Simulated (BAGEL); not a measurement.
# CH5AlClN (SMILES C[NH][AlH][Cl]): HF/cc-pVDZ (density fitting with qzvpp-jkfit)

Aim: the energy change on altering one bond length of CH5AlClN at HF/cc-pVDZ (density fitting with qzvpp-jkfit), from 2 runs. 

The calculation is run with BAGEL 1.2.2.

## Step 1: The system as given

CH5AlClN has 9 atoms, charge 0, and is taken as a singlet. As SMILES, `C[NH][AlH][Cl]`. Geometry: relaxed at PBE0-D4/def2-TZVP.

Bond lengths: C1–N2 1.449 Å, N2–Al3 1.758 Å, Al3–Cl4 2.100 Å, C1–H5 1.096 Å, C1–H6 1.096 Å, C1–H7 1.092 Å, N2–H8 1.010 Å, Al3–H9 1.571 Å. Some angles: C1–N2–Al3 129.6°, N2–Al3–Cl4 117.6°, C1–N2–H8 112.1°, Al3–N2–H8 118.3°, N2–C1–H5 112.1°, N2–C1–H6 112.1°, N2–C1–H7 109.8°, N2–Al3–H9 121.4°, Cl4–Al3–H9 121.0°, H5–C1–H6 107.8°.

## Step 2: A single-point energy at HF/cc-pVDZ (density fitting with qzvpp-jkfit)

Contents of hf.json:

```json
{ "bagel": [

{
  "title": "molecule",
  "basis": "cc-pvdz.json",
  "df_basis": "qzvpp-jkfit",
  "angstrom": true,
  "geometry": [
    { "atom": "C", "xyz": [    0.028900,    0.778500,   -1.025000 ] },
    { "atom": "N", "xyz": [    0.123600,   -0.496400,   -0.343900 ] },
    { "atom": "Al", "xyz": [   -0.042100,   -0.867100,    1.366100 ] },
    { "atom": "Cl", "xyz": [   -0.436800,    0.728800,    2.673300 ] },
    { "atom": "H", "xyz": [    0.959000,    1.039800,   -1.542200 ] },
    { "atom": "H", "xyz": [   -0.780900,    0.792500,   -1.763200 ] },
    { "atom": "H", "xyz": [   -0.175600,    1.570200,   -0.301800 ] },
    { "atom": "H", "xyz": [    0.313300,   -1.255600,   -0.982100 ] },
    { "atom": "H", "xyz": [    0.099100,   -2.337000,    1.901900 ] }
  ]
},
{
  "title": "hf"
},
{
  "title": "print",
  "file": "orbitals.molden",
  "orbitals": true
}

]}
```

The basis set cc-pVDZ is read from a file made from the Basis Set Exchange's data (not shown).

On the command line:

```console
$ BAGEL_NUM_THREADS=1 BAGEL hf.json > hf.out
```

What it wrote:

```text
* using 1 threads per process

  ===============================================================
  ===============================================================

  *** Geometry ***

  { "atom" : "C", "xyz" : [      0.054613,      1.471152,     -1.936969 ] },
  { "atom" : "N", "xyz" : [      0.233570,     -0.938060,     -0.649877 ] },
  { "atom" : "Al", "xyz" : [     -0.079557,     -1.638582,      2.581555 ] },
  { "atom" : "Cl", "xyz" : [     -0.825432,      1.377232,      5.051805 ] },
  { "atom" : "H", "xyz" : [      1.812247,      1.964937,     -2.914336 ] },
  { "atom" : "H", "xyz" : [     -1.475687,      1.497608,     -3.331965 ] },
  { "atom" : "H", "xyz" : [     -0.331836,      2.967248,     -0.570319 ] },
  { "atom" : "H", "xyz" : [      0.592051,     -2.372740,     -1.855900 ] },
  { "atom" : "H", "xyz" : [      0.187272,     -4.416290,      3.594070 ] },

  Number of auxiliary basis functions:      498

  Since a DF basis is specified, we compute 2- and 3-index integrals:
    o Being stored without compression. Storage requirement is 0.032 GB

  Number of basis functions:       89
  Number of electrons      :       48

    * METHOD: MOLECULE                             0.26

  *** RHF ***

  === Nuclear Repulsion ===
   194.6379180960

      * DIIS with orbital gradients will be used.

  === RHF iteration (cc-pvdz.json) ===
      0       -796.53720283          0.01564751           0.08
      1       -796.68296120          0.01102708           0.08
      2       -796.74883750          0.00135122           0.08
      3       -796.75056575          0.00031833           0.07
      4       -796.75067435          0.00007500           0.08
      5       -796.75067985          0.00001910           0.08
      6       -796.75068037          0.00000687           0.08
      7       -796.75068044          0.00000205           0.08
      8       -796.75068045          0.00000103           0.08
      9       -796.75068045          0.00000027           0.08
     10       -796.75068045          0.00000008           0.08
     11       -796.75068045          0.00000003           0.08
     12       -796.75068045          0.00000001           0.08
     13       -796.75068045          0.00000000           0.08
    * SCF iteration converged.

    * Permanent dipole moment:
           (   -0.160423,     0.381358,     0.829894) a.u.

    * METHOD: HF                                   1.29

    * METHOD: PRINT                                0.01

  ===============================================================
```

Wall time 1.9 s (1 thread of Intel Xeon Platinum 8488C (Sapphire Rapids), shared host); peak memory 0.13 GiB.

## Step 3: The distorted shape, same level

Contents of input.json:

```json
{ "bagel" : [

{
  "title" : "molecule",
  "basis" : "cc-pvdz.json",
  "df_basis" : "qzvpp-jkfit",
  "angstrom" : true,
  "geometry" : [
    { "atom" : "C", "xyz" : [    0.502547,   -1.136608,   -2.593663 ] },
    { "atom" : "N", "xyz" : [    0.597247,   -2.411508,   -1.912563 ] },
    { "atom" : "Al", "xyz" : [    0.431547,   -2.782208,   -0.202563 ] },
    { "atom" : "Cl", "xyz" : [   -0.436800,    0.728800,    2.673300 ] },
    { "atom" : "H", "xyz" : [    1.432647,   -0.875308,   -3.110863 ] },
    { "atom" : "H", "xyz" : [   -0.307253,   -1.122608,   -3.331863 ] },
    { "atom" : "H", "xyz" : [    0.298047,   -0.344908,   -1.870463 ] },
    { "atom" : "H", "xyz" : [    0.786947,   -3.170708,   -2.550763 ] },
    { "atom" : "H", "xyz" : [    0.572747,   -4.252108,    0.333237 ] }
  ]
},
{
  "title" : "hf"
},
{
  "title" : "print",
  "file" : "orbitals.molden",
  "orbitals" : true
}

]}
```

The basis set cc-pVDZ is read from a file made from the Basis Set Exchange's data (not shown).

On the command line:

```console
$ BAGEL_NUM_THREADS=1 BAGEL input.json > input.out
```

What it wrote:

```text
* using 1 threads per process

  ===============================================================
  ===============================================================

  *** Geometry ***

  { "atom" : "C", "xyz" : [      0.949676,     -2.147878,     -4.901313 ] },
  { "atom" : "N", "xyz" : [      1.128633,     -4.557090,     -3.614220 ] },
  { "atom" : "Al", "xyz" : [      0.815506,     -5.257611,     -0.382789 ] },
  { "atom" : "Cl", "xyz" : [     -0.825432,      1.377232,      5.051805 ] },
  { "atom" : "H", "xyz" : [      2.707310,     -1.654092,     -5.878679 ] },
  { "atom" : "H", "xyz" : [     -0.580624,     -2.121422,     -6.296309 ] },
  { "atom" : "H", "xyz" : [      0.563227,     -0.651782,     -3.534663 ] },
  { "atom" : "H", "xyz" : [      1.487114,     -5.991770,     -4.820243 ] },
  { "atom" : "H", "xyz" : [      1.082335,     -8.035320,      0.629727 ] },

  Number of auxiliary basis functions:      498

  Since a DF basis is specified, we compute 2- and 3-index integrals:
    o Being stored without compression. Storage requirement is 0.032 GB

  Number of basis functions:       89
  Number of electrons      :       48

    * METHOD: MOLECULE                             0.25

  *** RHF ***

  === Nuclear Repulsion ===
   147.2490658106

      * DIIS with orbital gradients will be used.

  === RHF iteration (cc-pvdz.json) ===
      0       -796.27883815          0.01563714           0.08
      1       -796.45042244          0.01227154           0.07
      2       -796.54916470          0.00150252           0.07
      3       -796.55164659          0.00034838           0.07
      4       -796.55176633          0.00009924           0.07
      5       -796.55178285          0.00002895           0.07
      6       -796.55178546          0.00001279           0.08
      7       -796.55178607          0.00000558           0.07
      8       -796.55178627          0.00000350           0.07
      9       -796.55178637          0.00000236           0.07
     10       -796.55178642          0.00000123           0.07
     11       -796.55178644          0.00000048           0.07
     12       -796.55178644          0.00000021           0.07
     13       -796.55178644          0.00000008           0.07
     14       -796.55178644          0.00000003           0.07
     15       -796.55178644          0.00000001           0.07
     16       -796.55178644          0.00000001           0.07
    * SCF iteration converged.

    * Permanent dipole moment:
           (   -1.142602,     4.198291,     4.254846) a.u.

    * METHOD: HF                                   1.41

    * METHOD: PRINT                                0.01

  ===============================================================
```

Wall time 2 s (1 thread of Intel Xeon Platinum 8488C (Sapphire Rapids), shared host); peak memory 0.13 GiB.

## Step 4: Outcome

Level: HF/cc-pVDZ (density fitting with qzvpp-jkfit).

| quantity | value |
| --- | --- |
| first shape: total energy | -796.75068 Eh |
| first shape: dipole moment | 2.36 D |
| first shape: HOMO energy | -10.25 eV |
| first shape: LUMO energy | 2.34 eV |
| first shape: HOMO–LUMO gap | 12.59 eV |
| distorted shape: total energy | -796.55179 Eh |
| distorted shape: dipole moment | 15.47 D |
| distorted shape: HOMO energy | -7.59 eV |
| distorted shape: LUMO energy | -2.47 eV |
| distorted shape: HOMO–LUMO gap | 5.12 eV |
| energy change with the Al3–Cl4 bond stretched from 2.100 to 4.621 Å | 5.412 eV |

One bond (distorted shape) is far stretched, which a spin-restricted single reference describes badly; a broken-symmetry solution may lie lower. With the Al3–Cl4 bond stretched from 2.100 to 4.621 Å the energy rises by 5.41 eV (522 kJ/mol). The first shape isn't relaxed at this level, so the change isn't measured from a minimum. A restricted reference can't describe the breaking bond well at this length.
